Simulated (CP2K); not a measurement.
# AM1 run of ZnH2SO (SMILES [OH][Zn][SH])

Aim: the energy change on altering one bond length of ZnH2SO at AM1, from 2 runs. 

The results are computed with CP2K 2026.2.

4 further runs of the same task are left out: 3 that didn't finish, 1 set aside as unsound or not needed.

## (1) Starting point

ZnH2SO has 5 atoms, charge 0, and is taken as a singlet. As SMILES, `[OH][Zn][SH]`. Geometry: a GFN2-xTB relaxation, a rough one for these elements and not checked as a minimum.

Bond lengths: O1–Zn2 1.722 Å, Zn2–S3 2.215 Å, O1–H4 0.954 Å, S3–H5 1.322 Å. Angles: O1–Zn2–S3 139.3°, Zn2–O1–H4 128.3°, Zn2–S3–H5 98.9°.

## (2) Energy and forces at AM1

The input, mol.inp:

```
&force_eval
 method QS
 &dft
  &qs
   method AM1
   eps_default 1.0E-10
   &se
    &coulomb
     cutoff [angstrom] 50
     rc_range [angstrom] 0
    &end coulomb
    &exchange
     cutoff [angstrom] 50
     rc_range [angstrom] 0
    &end exchange
   &end se
  &end qs
  &poisson
   periodic NONE
   poisson_solver ANALYTIC
  &end poisson
  &scf
   scf_guess ATOMIC
   eps_scf 1.0E-07
   max_scf 100
   added_mos 2
   &diagonalization
    algorithm STANDARD
   &end diagonalization
   &mixing
    method DIRECT_P_MIXING
    alpha 0.4
   &end mixing
   &smear ON
    method FERMI_DIRAC
    electronic_temperature [K] 300
   &end smear
  &end scf
  &print
   &moments
    periodic F
    reference COM
    max_moment 1
   &end moments
   &mo ON
    energies T
    occupation_numbers T
    ndigits 6
    &each
     qs_scf 0
    &end each
    add_last NUMERIC
   &end mo
   &hirshfeld OFF
   &end hirshfeld
  &end print
 &end dft
 &subsys
  &cell
   abc 12 11.5 8.8
   periodic NONE
  &end cell
  &coord
   O     -1.501470    -1.004230     0.033410
   Zn     0.037030    -0.234440     0.115960
   S      0.995800     1.672210    -0.476420
   H     -1.748340    -1.867980     0.355630
   H      2.216980     1.434440    -0.028580
  &end coord
  &topology
   &center_coordinates
   &end center_coordinates
  &end topology
 &end subsys
 &print
  &forces ON
  &end forces
 &end print
&end force_eval
&global
 project_name mol
 run_type ENERGY_FORCE
 print_level MEDIUM
&end global
```

Command:

```
$ OMP_NUM_THREADS=1 cp2k.psmp -i mol.inp > mol.out 2>&1
```

Output:

```text
CP2K| version string:                                       CP2K version 2026.2
[...]
 GLOBAL| Method name                                                        CP2K
[...]
 GLOBAL| Run type                                                   ENERGY_FORCE
[...]
                             - Atoms:                                          5
[...]
                             - Spherical basis functions:                     14
[...]
 Number of electrons:                                                         16
[...]
     1 P_Mix/Diag. 0.40E+00    0.0     0.82817952       -18.0369205230 -1.80E+01
[...]
    21 DIIS/Diag.  0.11E-06    0.0     0.00000009       -21.0093500209 -1.24E-13
  *** SCF run converged in    21 steps ***
  Core-core repulsion energy [eV]:                            479.19443012712526
  Core Hamiltonian energy [eV]:                              -962.37535134765551
  Two-electron integral energy [eV]:                         -177.02513354788692
  Electronic energy [eV]:                                   -1050.88791812159889
  Electronic entropic energy:                                  -0.00000000000000
  Fermi energy:                                                -0.05596384289784
  Total energy [eV]:                                         -571.69348799447368
  Atomic reference energy [eV]:                               572.23705355532388
  Heat of formation [kcal/mol]:                                12.53492060889939
[...]
 SE_DIPOLE| Moment [Debye]         -2.22404636       3.85411759      -2.36178081
 SE_DIPOLE| Derivative [a.u.]       0.00000000       0.00000000       0.00000000
 ENERGY| Total FORCE_EVAL ( QS ) energy [hartree]            -21.009350020863806
 FORCES| Atomic forces [hartree/bohr]
 FORCES|   Atom     x               y               z               |f|
 FORCES|      1 -8.12134023E-02 -4.64595888E-02 -1.72872646E-03   9.35793706E-02
 FORCES|      2  6.88352144E-02  3.58359416E-02  3.07305091E-03   7.76655979E-02
 FORCES|      3  4.04965160E-03  6.24109712E-03 -1.68337398E-03   7.62789088E-03
 FORCES|      4  6.71249463E-03  6.31605888E-03 -9.82427476E-04   9.26905323E-03
 FORCES|      5  1.61604165E-03 -1.93350880E-03  1.32147701E-03   2.84540830E-03
 FORCES| Sum     5.55111512E-17 -8.32667268E-17 -1.38777878E-17
 FORCES| Total atomic force                                       1.01031820E-16
[...]
```

It took 0.49 s on 1 thread of Arm Neoverse N1, shared host; peak memory 0.13 GiB.

## (3) The distorted shape at the same level

The input, gas.inp:

```
&GLOBAL
 PROJECT gas
 RUN_TYPE ENERGY_FORCE
 PRINT_LEVEL MEDIUM
&END GLOBAL
&FORCE_EVAL
 METHOD QUICKSTEP
 &DFT
  &QS
   METHOD AM1
   EPS_DEFAULT 1.0E-10
   &SE
    &COULOMB
     CUTOFF [angstrom] 50
     RC_RANGE [angstrom] 0
    &END COULOMB
    &EXCHANGE
     CUTOFF [angstrom] 50
     RC_RANGE [angstrom] 0
    &END EXCHANGE
   &END SE
  &END QS
  &POISSON
   PERIODIC NONE
   POISSON_SOLVER ANALYTIC
  &END POISSON
  &SCF
   SCF_GUESS ATOMIC
   EPS_SCF 1.0E-07
   MAX_SCF 100
   ADDED_MOS 2
   &DIAGONALIZATION
    ALGORITHM STANDARD
   &END DIAGONALIZATION
   &MIXING
    METHOD DIRECT_P_MIXING
    ALPHA 0.4
   &END MIXING
   &SMEAR ON
    METHOD FERMI_DIRAC
    ELECTRONIC_TEMPERATURE [K] 300
   &END SMEAR
  &END SCF
  &PRINT
   &MOMENTS
    PERIODIC F
    REFERENCE COM
    MAX_MOMENT 1
   &END MOMENTS
   &MO ON
    ENERGIES T
    OCCUPATION_NUMBERS T
    NDIGITS 6
    &EACH
     QS_SCF 0
    &END EACH
    ADD_LAST NUMERIC
   &END MO
   &HIRSHFELD OFF
   &END HIRSHFELD
  &END PRINT
 &END DFT
 &SUBSYS
  &CELL
   ABC 12.4 11.5 8.8
   PERIODIC NONE
  &END CELL
  &COORD
   O     -1.928926    -0.921002    -0.123350
   Zn    -0.390426    -0.151212    -0.040800
   S      0.568344     1.755438    -0.633180
   H     -2.175796    -1.784752     0.198870
   H      2.216980     1.434440    -0.028580
  &END COORD
  &TOPOLOGY
   &CENTER_COORDINATES
   &END CENTER_COORDINATES
  &END TOPOLOGY
 &END SUBSYS
 &PRINT
  &FORCES ON
  &END FORCES
 &END PRINT
&END FORCE_EVAL
```

Command:

```
$ OMP_NUM_THREADS=1 cp2k.psmp gas.inp > gas.out
```

Output:

```text
CP2K| version string:                                       CP2K version 2026.2
[...]
 GLOBAL| Method name                                                        CP2K
[...]
 GLOBAL| Run type                                                   ENERGY_FORCE
[...]
                             - Atoms:                                          5
[...]
                             - Spherical basis functions:                     14
[...]
 Number of electrons:                                                         16
[...]
     1 P_Mix/Diag. 0.40E+00    0.0     0.74559671       -18.1163826582 -1.81E+01
[...]
    20 DIIS/Diag.  0.47E-07    0.0     0.00000010       -20.9659007681 -4.76E-13
  *** SCF run converged in    20 steps ***
  Core-core repulsion energy [eV]:                            466.40861310771822
  Core Hamiltonian energy [eV]:                              -963.93920581214400
  Two-electron integral energy [eV]:                         -145.96116198950293
  Electronic energy [eV]:                                   -1036.91978680689544
  Electronic entropic energy:                                  -0.00000000000000
  Fermi energy:                                                -0.05276672277315
  Total energy [eV]:                                         -570.51117369917722
  Atomic reference energy [eV]:                               572.23705355532388
  Heat of formation [kcal/mol]:                                39.79973812810712
[...]
 SE_DIPOLE| Moment [Debye]         -2.97209761       3.88107736      -2.58259715
 SE_DIPOLE| Derivative [a.u.]       0.00000000       0.00000000       0.00000000
 ENERGY| Total FORCE_EVAL ( QS ) energy [hartree]            -20.965900768097811
 FORCES| Atomic forces [hartree/bohr]
 FORCES|   Atom     x               y               z               |f|
 FORCES|      1 -8.17500735E-02 -4.72286545E-02 -1.53133196E-03   9.44243893E-02
 FORCES|      2  7.16257409E-02  3.95788160E-02  2.16359876E-03   8.18621438E-02
 FORCES|      3  8.58876387E-02 -1.26241497E-02  2.96503830E-02   9.17344038E-02
 FORCES|      4  6.68695390E-03  6.46355281E-03 -1.05645943E-03   9.35996656E-03
 FORCES|      5 -8.24502599E-02  1.38104354E-02 -2.92261903E-02   8.85603957E-02
 FORCES| Sum     5.55111512E-17  2.72351586E-16  4.85722573E-17
 FORCES| Total atomic force                                       2.82163319E-16
[...]
```

Wall time 0.47 s (1 thread of Arm Neoverse N1, shared host); peak memory 0.13 GiB.

## (4) Summary of results

At AM1:

| quantity | value |
| --- | --- |
| first shape: total energy | -21.00935 Eh |
| first shape: dipole moment | 5.04 D |
| first shape: HOMO energy | -9.61 eV |
| first shape: LUMO energy | -0.63 eV |
| first shape: HOMO–LUMO gap | 8.98 eV |
| first shape: heat of formation at this unrelaxed shape | 12.5 kcal/mol |
| first shape: largest force on an atom | 4.812 eV/Å |
| distorted shape: total energy | -20.96590 Eh |
| distorted shape: dipole moment | 5.53 D |
| distorted shape: HOMO energy | -9.44 eV |
| distorted shape: LUMO energy | -0.54 eV |
| distorted shape: HOMO–LUMO gap | 8.90 eV |
| distorted shape: heat of formation at this unrelaxed shape | 39.8 kcal/mol |
| distorted shape: largest force on an atom | 4.855 eV/Å |
| energy change with the S3–H5 bond stretched from 1.322 to 1.785 Å | 1.182 eV |

What this shows: With the S3–H5 bond stretched from 1.322 to 1.785 Å the energy rises by 1.18 eV (114 kJ/mol). The first shape isn't relaxed at this level, so the change isn't measured from a minimum. The largest force (first shape) is 4.81 eV/Å: the shape isn't a stationary point for this species at this level.
